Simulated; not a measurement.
# IrRu: one candidate structure

Where does IrRu go from the start given, wurtzite type (P6_3mc, No. 186)?

Program: an electronic-structure code. Level of theory: DFT PBE, scalar-relativistic, plane waves, PAW. These are calculated values, not measurements.

## (1) Starting point

The structure is hexagonal, space group P6_3mc (No. 186). Conventional cell: a = 3.480 Å, b = 3.480 Å, c = 5.574 Å, α = 90.00°, β = 90.00°, γ = 120.00°. Around Ru (site symmetry 3m) lie 4 Ir at 2.11 to 2.13 Å. Ir (site symmetry 3m) is surrounded by 4 Ru at 2.11 to 2.13 Å.

Structure file:

```xyz
4
Lattice="3.4804 0.0000 0.0000 -1.7402 3.0141 0.0000 0.0000 0.0000 5.5737" Properties=species:S:1:pos:R:3 pbc="T T T"
Ru    0.0000    2.0094    2.1297
Ru    1.7402    1.0047    4.9166
Ir    0.0000    2.0094    0.0000
Ir    1.7402    1.0047    2.7869
```

## (2) Quick check of gap, pressure and forces

The input, input.yaml:

```yaml
crystal:
  lattice:
    - [3.4804020369, 0.0, 0.0]
    - [-1.7402010184, 3.0141165794, 0.0]
    - [0.0, 0.0, 5.5737438396]
  atoms:
    - { symbol: Ru, position: [0.3333333333, 0.6666666667, 0.3821] }
    - { symbol: Ru, position: [0.6666666667, 0.3333333333, 0.8821] }
    - { symbol: Ir, position: [0.3333333333, 0.6666666667, 0.0] }
    - { symbol: Ir, position: [0.6666666667, 0.3333333333, 0.5] }
basis:
  ecutwfc: 420
kpoints:
  mp_grid: { grid: [6, 6, 4] }
hamiltonian:
  xc: pbe
scf:
  occupations: { method: gaussian, width: 0.1 }
  lower_state_search: "off"
output:
  forces: true
  stress: true
  eigenvalues: true
```

Started as:

```
$ dft run input.yaml --threads 1 --pin off --max-ram 2560MiB --backend cpu --events-out ev --progress --plain --runs-dir out
```

What it wrote, cut to the lines that bear on the results:

```text
Warning: RAYON_NUM_THREADS=1 ignored (pool sized by the plan → 1); use --threads N
[...]
Pseudopotentials: kind: paw
Pseudopotential: Ru, paw, valence charge 16, recommended cutoff 420 eV (normal), Ru.paw
Pseudopotential: Ir, paw, valence charge 17, recommended cutoff 420 eV (normal), Ir.paw
Functional definition: PBE
[...]
Crystal: 4 atoms, lattice volume = 58.470 Å³
Basis set: ecut = 420 eV, 1117 PW (Γ), exchange–correlation on 48×48×80 points (8 copies of the dense FFT grid, shifted against one another)
Bands: 40, of which v1, the nominal top of the filled ones, is band 33 counted from 1 (32 counted from 0)
Symmetry: 12 space group operations
Space group: P63mc (ITA 186), of the structure as read, at distance tolerance 3.9e-5 Å
k-points: 21 of 144 (time reversal used)
[...]
SCF iter   1: F=—  HF=-35615.665866 eV  |F-HF|=—  |Δ(HF+E_count)|=         —  Δρ=1.88e-2  dr2=2.57e-1  ethr=1.77e-3  ⟨swp⟩=5.6  Hψ=3044  notcnv=0  defer=4
[...]
SCF iter   7: F=-35615.555442 eV  HF=-35615.555442 eV  |F-HF|=5.11e-9  |Δ(HF+E_count)|=   2.16e-7  Δρ=6.50e-6  dr2=2.26e-8  ethr=1.52e-10  ⟨swp⟩=8.8  Hψ=3397  notcnv=0
[...]
SCF converged after 7 iterations
Free energy (F): -35615.555442 eV
[...]
E sigma→0 (E₀):  -35615.548680 eV
Entropy (-TS):   -0.013524 eV (-3.381 meV/atom)
Fermi energy:    23.653073 eV
[...]
--- Forces (eV/Å), atoms counted from 1 ---
  atom   1  Ru    -0.00000000     0.00000000     0.16697709
  atom   2  Ru     0.00000000    -0.00000000     0.16697709
  atom   3  Ir    -0.00000000     0.00000000    -0.16697997
  atom   4  Ir     0.00000000    -0.00000000    -0.16697997
[...]
--- Stress (GPa, compression-positive) ---
      146.940432      -0.000000       0.000000
       -0.000000     146.940432       0.000000
        0.000000       0.000000     145.602018
  P = ⅓ Tr σ = 146.4943 GPa (1464.943 kbar)
--- Band table (eV; the first three rows and the last of 21) ---
[...]
```

Wall time 4 s (1 thread of Arm Neoverse V2, shared host); peak memory 0.31 GiB.

Read-out: pressure 146.5 GPa, largest force 0.17 eV/Å, gap on this mesh none (metal). Stress or forces are large, so a loose relaxation on a coarse mesh comes first.

## (3) A loose first relaxation

Edit input.yaml of step 2 so:

```diff
@@ -23 +23,6 @@
   eigenvalues: true
+relax:
+  adjacent_minimum: "off"
+  f_tol: 0.04
+  max_steps: 70
+  cell: { stress_tol: 0.4 }
```

Started as:

```
$ dft run input.yaml --threads 1 --pin off --max-ram 2560MiB --backend cpu --events-out ev --progress --plain --runs-dir out
```

What it wrote:

```text
Warning: RAYON_NUM_THREADS=1 ignored (pool sized by the plan → 1); use --threads N
Engine: dft, aarch64-unknown-linux-gnu
[... 4 set-up lines as earlier in the session ...]
  parameter kappa = 0.804
  parameter beta = 0.06672455060314922
  exchange = pbe_x(kappa = kappa, mu = beta*pi^2/3)
  correlation = pbe_c(beta = beta)
Crystal: 4 atoms, lattice volume = 58.470 Å³
Basis set: ecut = 420 eV, 1117 PW (Γ), exchange–correlation on 48×48×80 points (8 copies of the dense FFT grid, shifted against one another)
Bands: 40, of which v1, the nominal top of the filled ones, is band 33 counted from 1 (32 counted from 0)
[... 2 set-up lines as earlier in the session ...]
k-points: 21 of 144 (time reversal used)
Non-local potential: Ru, projectors of the file, l = 0: 3, l = 1: 2, l = 2: 2, l = 3: 1
Non-local potential: Ir, projectors of the file, l = 0: 3, l = 1: 2, l = 2: 2, l = 3: 1
PAW form: soft (Blöchl's): semilocal exchange-correlation on the pseudo side does not see the compensation charge
PAW one-centre angular grid: Ru, 590 points (default); XC on 64 Gauss nodes
PAW one-centre angular grid: Ir, 590 points (default); XC on 64 Gauss nodes
Initial density: superposition of atomic densities (neutral atoms: chi_scale 0, normalization atom), corrected by the library's trained network
Initial wavefunctions: pseudopotential atomic-orbital guess
Functional: x = pbe(κ = 0.804, μ = 0.2195149727645171), c = pbe(β = 0.06672455060314922)
SCF iter   1: F=—  HF=-35615.665866 eV  |F-HF|=—  |Δ(HF+E_count)|=         —  Δρ=1.88e-2  dr2=2.57e-1  ethr=1.77e-3  ⟨swp⟩=5.6  Hψ=3044  notcnv=0  defer=4
preconditioner: auto → Resta (q_TF=auto, 2.784 Å⁻¹)  ε∞=14.3  [insulator: Δε(μ)=0.123 eV  Ē_g=7.754 eV  σ=0.100 eV  W_gap=0.55  n_scr=22 (ndim 8)  ℏωp=28.3 eV  f_vac=0.000  D(μ)=2.59/eV (n_scr^D=22)  ε∞_Penn≈14.3]
SCF iter   2: F=—  HF=-35615.587822 eV  |F-HF|=—  |Δ(HF+E_count)|=   7.80e-2  Δρ=9.87e-3  dr2=7.60e-2  ethr=3.89e-4  ⟨swp⟩=2.0  Hψ=1113  notcnv=0  defer=31
preconditioner: auto → Kerker (q_TF=auto, 2.784 Å⁻¹)  [metal: Δε(μ)=0.106 eV  Ē_g=7.756 eV  σ=0.100 eV  W_gap=0.45  n_scr=22 (ndim 8)  ℏωp=28.3 eV  f_vac=0.000  D(μ)=2.63/eV (n_scr^D=22)]
SCF iter   3: F=—  HF=-35615.555877 eV  |F-HF|=—  |Δ(HF+E_count)|=   3.19e-2  Δρ=2.01e-3  dr2=2.36e-3  ethr=1.15e-4  ⟨swp⟩=2.0  Hψ=1263  notcnv=0  defer=31
SCF iter   4: F=—  HF=-35615.555439 eV  |F-HF|=—  |Δ(HF+E_count)|=   4.38e-4  Δρ=4.18e-4  dr2=1.02e-4  ethr=3.58e-6  ⟨swp⟩=2.3  Hψ=1396  notcnv=0  defer=31
SCF iter   5: F=—  HF=-35615.555461 eV  |F-HF|=—  |Δ(HF+E_count)|=   2.20e-5  Δρ=1.07e-4  dr2=5.14e-6  ethr=1.54e-7  ⟨swp⟩=2.3  Hψ=1120  notcnv=0  defer=31
SCF iter   6: F=—  HF=-35615.555442 eV  |F-HF|=—  |Δ(HF+E_count)|=   1.96e-5  Δρ=2.41e-5  dr2=2.49e-7  ethr=7.79e-9  ⟨swp⟩=2.0  Hψ=1149  notcnv=0  defer=31
SCF iter   7: F=-35615.555442 eV  HF=-35615.555442 eV  |F-HF|=5.05e-9  |Δ(HF+E_count)|=   2.16e-7  Δρ=6.50e-6  dr2=2.26e-8  ethr=1.52e-10  ⟨swp⟩=8.8  Hψ=3397  notcnv=0
SCF 1 converged in 7 iterations: F = -35615.555442 eV  dr2 = 2.26e-8
relax step   1: F+E_penalty+E_count = -35615.55544180 eV  Δ(F+E_penalty+E_count) = +0.000e0 eV  max|allowed force component| = 1.670e-1 eV/Å  Δτ_max = 0.0000 Å  P = +146.494 GPa  Ω = 58.470 Å³  (7 SCF iters, dr2 threshold 1.00e-7 eV, accepted)
Crystal: 4 atoms, lattice volume = 67.525 Å³
Basis set: ecut = 420 eV, 1315 PW (Γ), exchange–correlation on 48×48×80 points (8 copies of the dense FFT grid, shifted against one another)
Initial density: handed on by an earlier stage of this run
Initial wavefunctions: those handed on with the density
iter 1 solved again at ethr=1.65e-4 eV; its pass at ethr=3.10e-3 eV (dr2=1.09e-1 eV) is discarded
SCF iter   1: F=—  HF=-35621.242165 eV  |F-HF|=—  |Δ(HF+E_count)|=         —  Δρ=1.21e-2  dr2=1.07e-1  ethr=1.65e-4  ⟨swp⟩=1.3  Hψ=4098  notcnv=0
preconditioner: auto → Kerker (q_TF=auto, 2.718 Å⁻¹)  [metal: Δε(μ)=0.064 eV  Ē_g=6.613 eV  σ=0.100 eV  W_gap=0.33  n_scr=22 (ndim 8)  ℏωp=26.3 eV  f_vac=0.007  D(μ)=2.98/eV (n_scr^D=22)]
SCF iter   2: F=—  HF=-35621.229048 eV  |F-HF|=—  |Δ(HF+E_count)|=   1.31e-2  Δρ=6.30e-3  dr2=3.25e-2  ethr=1.63e-4  ⟨swp⟩=1.0  Hψ=840  notcnv=0
SCF iter   3: F=—  HF=-35621.222393 eV  |F-HF|=—  |Δ(HF+E_count)|=   6.66e-3  Δρ=1.33e-3  dr2=1.69e-3  ethr=4.93e-5  ⟨swp⟩=2.0  Hψ=1190  notcnv=0
SCF iter   4: F=—  HF=-35621.222248 eV  |F-HF|=—  |Δ(HF+E_count)|=   1.45e-4  Δρ=3.10e-4  dr2=7.13e-5  ethr=2.56e-6  ⟨swp⟩=2.0  Hψ=1172  notcnv=0
SCF iter   5: F=—  HF=-35621.222271 eV  |F-HF|=—  |Δ(HF+E_count)|=   2.31e-5  Δρ=1.09e-4  dr2=1.17e-5  ethr=1.08e-7  ⟨swp⟩=2.0  Hψ=1162  notcnv=0
SCF iter   6: F=-35621.222276 eV  HF=-35621.222276 eV  |F-HF|=6.01e-8  |Δ(HF+E_count)|=   4.97e-6  Δρ=2.35e-5  dr2=3.89e-7  ethr=6.06e-10  ⟨swp⟩=4.1  Hψ=3734  notcnv=0
SCF 2 converged in 6 iterations: F = -35621.222276 eV  dr2 = 3.89e-7
relax step   2: F+E_penalty+E_count = -35621.22227571 eV  Δ(F+E_penalty+E_count) = -5.667e0 eV  max|allowed force component| = 1.452e-2 eV/Å  Δτ_max = 0.0003 Å  P = +63.262 GPa  Ω = 67.525 Å³  energy of the carried Pulay correction = -5.594e-3 eV  (6 SCF iters, dr2 threshold 4.00e-7 eV, accepted)
Crystal: 4 atoms, lattice volume = 75.426 Å³
Basis set: ecut = 420 eV, 1473 PW (Γ), exchange–correlation on 48×48×80 points (8 copies of the dense FFT grid, shifted against one another)
iter 1 solved again at ethr=8.24e-5 eV; its pass at ethr=3.10e-3 eV (dr2=5.44e-2 eV) is discarded
SCF iter   1: F=—  HF=-35623.274787 eV  |F-HF|=—  |Δ(HF+E_count)|=         —  Δρ=7.94e-3  dr2=5.26e-2  ethr=8.24e-5  ⟨swp⟩=2.0  Hψ=3622  notcnv=0
preconditioner: auto → LDOS  [metal: Δε(μ)=0.104 eV  Ē_g=5.813 eV  σ=0.100 eV  W_gap=0.46  n_scr=22 (ndim 8)  ℏωp=24.9 eV  f_vac=0.015  D(μ)=2.77/eV (n_scr^D=22)  β→1.0]
SCF iter   2: F=—  HF=-35623.272471 eV  |F-HF|=—  |Δ(HF+E_count)|=   2.32e-3  Δρ=3.88e-3  dr2=1.21e-2  ethr=7.96e-5  ⟨swp⟩=2.0  Hψ=1257  notcnv=0
SCF iter   3: F=—  HF=-35623.269695 eV  |F-HF|=—  |Δ(HF+E_count)|=   2.78e-3  Δρ=9.00e-4  dr2=6.85e-4  ethr=1.83e-5  ⟨swp⟩=2.0  Hψ=1452  notcnv=0
SCF iter   4: F=—  HF=-35623.269533 eV  |F-HF|=—  |Δ(HF+E_count)|=   1.62e-4  Δρ=1.84e-4  dr2=3.40e-5  ethr=1.04e-6  ⟨swp⟩=2.0  Hψ=1200  notcnv=0
SCF iter   5: F=—  HF=-35623.269579 eV  |F-HF|=—  |Δ(HF+E_count)|=   4.58e-5  Δρ=7.10e-5  dr2=4.54e-6  ethr=5.15e-8  ⟨swp⟩=2.0  Hψ=1494  notcnv=0
SCF iter   6: F=-35623.269579 eV  HF=-35623.269579 eV  |F-HF|=6.16e-8  |Δ(HF+E_count)|=   4.91e-7  Δρ=1.68e-5  dr2=2.58e-7  ethr=6.06e-10  ⟨swp⟩=3.2  Hψ=3440  notcnv=0
SCF 3 converged in 6 iterations: F = -35623.269579 eV  dr2 = 2.58e-7
relax step   3: F+E_penalty+E_count = -35623.26957913 eV  Δ(F+E_penalty+E_count) = -2.047e0 eV  max|allowed force component| = 3.549e-2 eV/Å  Δτ_max = 0.0083 Å  P = +23.080 GPa  Ω = 75.426 Å³  energy of the carried Pulay correction = -9.864e-3 eV  (6 SCF iters, dr2 threshold 4.00e-7 eV, accepted)
[... 11 lines left out ...]
relax step   4: F+E_penalty+E_count = -35623.72713547 eV  Δ(F+E_penalty+E_count) = -4.576e-1 eV  max|allowed force component| = 1.054e-1 eV/Å  Δτ_max = 0.0150 Å  P = +4.656 GPa  Ω = 80.871 Å³  energy of the carried Pulay correction = -1.253e-2 eV  (6 SCF iters, dr2 threshold 4.00e-7 eV, accepted)
[... 10 lines left out ...]
relax step   5: F+E_penalty+E_count = -35623.75278643 eV  Δ(F+E_penalty+E_count) = -2.565e-2 eV  max|allowed force component| = 3.381e-2 eV/Å  Δτ_max = 0.0083 Å  P = -0.397 GPa  Ω = 82.748 Å³  energy of the carried Pulay correction = -1.340e-2 eV  (5 SCF iters, dr2 threshold 4.00e-7 eV, accepted)
[... 8 lines left out ...]
relax step   6: F+E_penalty+E_count = -35623.75311669 eV  Δ(F+E_penalty+E_count) = -3.303e-4 eV  max|allowed force component| = 3.764e-4 eV/Å  Δτ_max = 0.0009 Å  P = +0.007 GPa  Ω = 82.593 Å³  energy of the carried Pulay correction = -1.333e-2 eV  (3 SCF iters, dr2 threshold 4.00e-7 eV, accepted)
[... 12 lines left out ...]
relax step   7: F+E_penalty+E_count = -35623.87096777 eV  Δ(F+E_penalty+E_count) = -1.179e-1 eV  max|allowed force component| = 5.844e-4 eV/Å  Δτ_max = 0.0000 Å  P = +2.909 GPa  Ω = 82.593 Å³  stress off target by 3.67e0 GPa  SCF on the basis re-selected at this cell (its energy is not comparable with the rows above)  (7 SCF iters)
[... 11 lines left out ...]
relax step   8: F+E_penalty+E_count = -35623.88423944 eV  Δ(F+E_penalty+E_count) = -1.327e-2 eV  max|allowed force component| = 3.476e-3 eV/Å  Δτ_max = 0.0038 Å  P = +0.426 GPa  Ω = 83.729 Å³  energy of the carried Pulay correction = -4.192e-4 eV  (5 SCF iters, dr2 threshold 4.00e-7 eV, accepted)
[... 8 lines left out ...]
relax step   9: F+E_penalty+E_count = -35623.88463818 eV  Δ(F+E_penalty+E_count) = -3.987e-4 eV  max|allowed force component| = 8.346e-4 eV/Å  Δτ_max = 0.0015 Å  P = -0.042 GPa  Ω = 83.951 Å³  energy of the carried Pulay correction = -5.072e-4 eV  (4 SCF iters, dr2 threshold 4.00e-7 eV, accepted)
iter 1 solved again at ethr=3.49e-7 eV; its pass at ethr=3.10e-3 eV (dr2=2.30e-4 eV) is discarded
SCF iter   1: F=—  HF=-35623.884931 eV  |F-HF|=—  |Δ(HF+E_count)|=         —  Δρ=1.12e-4  dr2=4.77e-7  ethr=3.49e-7  ⟨swp⟩=3.0  Hψ=4899  notcnv=0
SCF iter   2: F=—  HF=-35623.885034 eV  |F-HF|=—  |Δ(HF+E_count)|=   1.03e-4  Δρ=1.06e-5  dr2=7.94e-8  ethr=7.23e-10  ⟨swp⟩=2.1  Hψ=1536  notcnv=0
SCF iter   3: F=—  HF=-35623.885034 eV  |F-HF|=—  |Δ(HF+E_count)|=   2.99e-8  Δρ=4.36e-6  dr2=1.75e-8  ethr=1.20e-10  ⟨swp⟩=2.1  Hψ=1485  notcnv=0
SCF iter   4: F=-35623.885034 eV  HF=-35623.885034 eV  |F-HF|=2.69e-10  |Δ(HF+E_count)|=   7.83e-9  Δρ=1.13e-6  dr2=9.76e-10  ethr=3.88e-12  ⟨swp⟩=3.1  Hψ=3157  notcnv=0
SCF 10 converged in 4 iterations: F = -35623.885034 eV  dr2 = 9.76e-10
relax step  10: F+E_penalty+E_count = -35623.88503389 eV  Δ(F+E_penalty+E_count) = -3.957e-4 eV  max|allowed force component| = 9.463e-4 eV/Å  Δτ_max = 0.0000 Å  P = -0.059 GPa  Ω = 83.951 Å³  stress off target by 6.20e-2 GPa  SCF on the basis re-selected at this cell (its energy is not comparable with the rows above)  (4 SCF iters)
basis re-selected at this cell: Δ(F+E_penalty+E_count) = -3.957e-4 eV, ΔP = -0.018 GPa vs the last step (what re-selecting the basis moved, of the pressure what is left beyond the Pulay correction that the steps carried, after the strain that the cell walked since its last selection, with what the two solves' SCF thresholds leave and, on support functions, any second-order correction that the steps lacked; it is no measure of the basis error at this ecutwfc). This SCF's stress stands 6.20e-2 GPa from its target on what of the cell is left free (relax.cell.stress_tol is 4.00e-1 GPa) and its largest allowed force component is 9.46e-4 eV/Å (relax.f_tol is 4.00e-2 eV/Å): within both
SCF converged after 4 iterations
Free energy (F): -35623.885034 eV
Harris-Foulkes:  -35623.885034 eV  (|F-HF|=2.69e-10)
Internal energy: -35623.870377 eV  (E = F + TS)
E sigma→0 (E₀):  -35623.877705 eV
Entropy (-TS):   -0.014657 eV (-3.664 meV/atom)
Fermi energy:    14.747666 eV
--- Per-component energies (eV) ---
  E_band       = -910.157178
  E_kinetic    = 2266.590745
  E_local      = -7561.141062  (includes V_loc(G=0)·N_el)
  E_nonlocal   = 839.091712
  E_hartree    = 2762.567705
  E_xc         = -909.761632
  E_vxc        = -1068.545462  (∫ρ·V_xc dr)
  E_paw        = -25370.757602  (= ΣΔE_a)
  E_vpaw       = -911.290398  (= ΣTr[D̂ρ^β])
  E_aug_tail   = -0.000214  (compensation charges beyond the density's cutoff)
  E_ewald      = -7650.460030
  E_smearing   = -0.014657  (= −TS)
  E_closure    = -0.000000  (closes the sum)
  Σ components = -35623.885034   (vs F -35623.885034, Δ=0.00e0)
--- Forces (eV/Å), atoms counted from 1 ---
  atom   1  Ru     0.00000000    -0.00000000    -0.00094589
  atom   2  Ru    -0.00000000     0.00000000    -0.00094589
  atom   3  Ir     0.00000000    -0.00000000     0.00094670
  atom   4  Ir    -0.00000000     0.00000000     0.00094670
  max |Σ_I F_I| component: 1.62e-6 eV/Å
--- Stress (GPa, compression-positive) ---
       -0.062019       0.000000       0.000000
        0.000000      -0.062019       0.000000
        0.000000       0.000000      -0.053111
  P = ⅓ Tr σ = -0.0590 GPa (-0.590 kbar)
--- Band table (eV; the first three rows and the last of 21) ---
  k-point 0: bands = ["-77.7585", "-77.7581", "-58.2721", "-58.2698", "-34.6954", "-34.6954", "-34.6871", "-34.6871", "-34.6568", "-34.6523", "-28.2843", "-28.2843", "-28.2721", "-28.2721", "-28.2627", "-28.2521", "7.9272", "9.9597", "9.9597", "10.1028", "10.2381", "10.2381", "10.4093", "10.7777", "11.1157", "11.1157", "11.1301", "11.1301", "13.4475", "13.4475", "13.5234", "13.6357", "14.2108", "14.2108", "15.6564", "15.6564", "16.1366", "16.1366", "17.1382", "24.1995"]
  k-point 1: bands = ["-77.7585", "-77.7582", "-58.2717", "-58.2701", "-34.6942", "-34.6942", "-34.6883", "-34.6883", "-34.6561", "-34.6529", "-28.2825", "-28.2825", "-28.2739", "-28.2739", "-28.2613", "-28.2538", "8.1963", "9.6826", "10.0917", "10.0917", "10.3297", "10.3297", "10.6680", "10.8268", "10.9214", "10.9214", "10.9706", "10.9706", "13.0236", "13.3178", "13.6262", "13.6262", "14.1815", "14.1815", "15.6964", "15.6964", "16.0549", "16.0549", "18.4155", "23.7706"]
  k-point 2: bands = ["-77.7583", "-77.7583", "-58.2709", "-58.2709", "-34.6912", "-34.6912", "-34.6912", "-34.6912", "-34.6544", "-34.6544", "-28.2782", "-28.2782", "-28.2782", "-28.2782", "-28.2577", "-28.2577", "8.8975", "8.8975", "10.4032", "10.4032", "10.4032", "10.4032", "10.6934", "10.6934", "10.6934", "10.6934", "10.8741", "10.8741", "12.8310", "12.8310", "13.9691", "13.9691", "13.9691", "13.9691", "15.8594", "15.8594", "15.8594", "15.8594", "20.9791", "20.9791"]
  k-point 20: bands = ["-77.7579", "-77.7579", "-58.2728", "-58.2728", "-34.7101", "-34.7101", "-34.6821", "-34.6821", "-34.6567", "-34.6567", "-28.3057", "-28.3057", "-28.2592", "-28.2592", "-28.2356", "-28.2356", "9.6298", "9.6298", "10.2442", "10.2442", "10.5845", "10.5845", "11.0301", "11.0301", "11.2237", "11.2237", "11.5150", "11.5150", "13.1438", "13.1438", "13.3272", "13.3272", "15.5865", "15.5865", "15.9226", "15.9226", "16.0852", "16.0852", "17.5821", "17.5821"]
--- Relaxed structure (8 steps of the walk, 8 accepted, 2 SCFs on fresh bases) ---
  F+E_penalty+E_count = -35623.88503389 eV   max|allowed force component| = 9.463e-4 eV/Å   (the final SCF, on the basis selected at the relaxed cell)
  cell:  # Å, volume = 83.9511 Å³
    - [3.8820769746246016, -3.219910093969288e-11, 1.8890023634138968e-33]
    - [-1.9410384872844155, 3.361977279487642, -3.394028679879522e-33]
    - [2.953215261840461e-33, -2.322326627952576e-33, 6.432317490132839]
  atoms:
    - { symbol: Ru, position: [0.3333333333333333, 0.6666666666666665, 0.37834310162535634] }
    - { symbol: Ru, position: [0.6666666666666665, 0.33333333333333326, 0.8783431016253563] }
    - { symbol: Ir, position: [0.3333333333333333, 0.6666666666666665, 0.0037568983746435786] }
    - { symbol: Ir, position: [0.6666666666666665, 0.33333333333333326, 0.5037568983746437] }
```

It took 48 s on 1 thread of Arm Neoverse V2, shared host; peak memory 0.35 GiB.

Relaxation path:

| step | E - E(step 1) (eV/cell) | largest force component (eV/Å) | pressure (GPa) | volume (Å³) |
| --- | --- | --- | --- | --- |
| 1 | 0.0000 | 0.1670 | 146.49 | 58.47 |
| 2 | -5.6668 | 0.0145 | 63.26 | 67.53 |
| 3 | -7.7141 | 0.0355 | 23.08 | 75.43 |
| 4 | -8.1717 | 0.1054 | 4.66 | 80.87 |
| 5 | -8.1973 | 0.0338 | -0.40 | 82.75 |
| 6 | -8.1977 | 0.0004 | 0.01 | 82.59 |
| 7 | -8.3155 | 0.0006 | 2.91 | 82.59 |
| 8 | -8.3288 | 0.0035 | 0.43 | 83.73 |
| 9 | -8.3292 | 0.0008 | -0.04 | 83.95 |
| 10 | -8.3296 | 0.0009 | -0.06 | 83.95 |

Step 1 is the start. Steps 7, 10 each repeat the geometry before them on a plane-wave basis chosen anew, so the energy can jump there without any move.

|  | before | after | change |
| --- | --- | --- | --- |
| a (Å) | 3.480 | 3.882 | +11.5 % |
| b (Å) | 3.480 | 3.882 | +11.5 % |
| c (Å) | 5.574 | 6.432 | +15.4 % |
| volume (Å³/atom) | 14.62 | 20.99 | +43.6 % |
| shortest distance (Å) | 2.114 | 2.382 | +12.7 % |
| space group (0.01 Å) | P6_3mc | P6_3mc | same |

Forces and stress were held to the start's 12 operations: a distortion of lower symmetry was not tested.

[end of part 1 of 2]
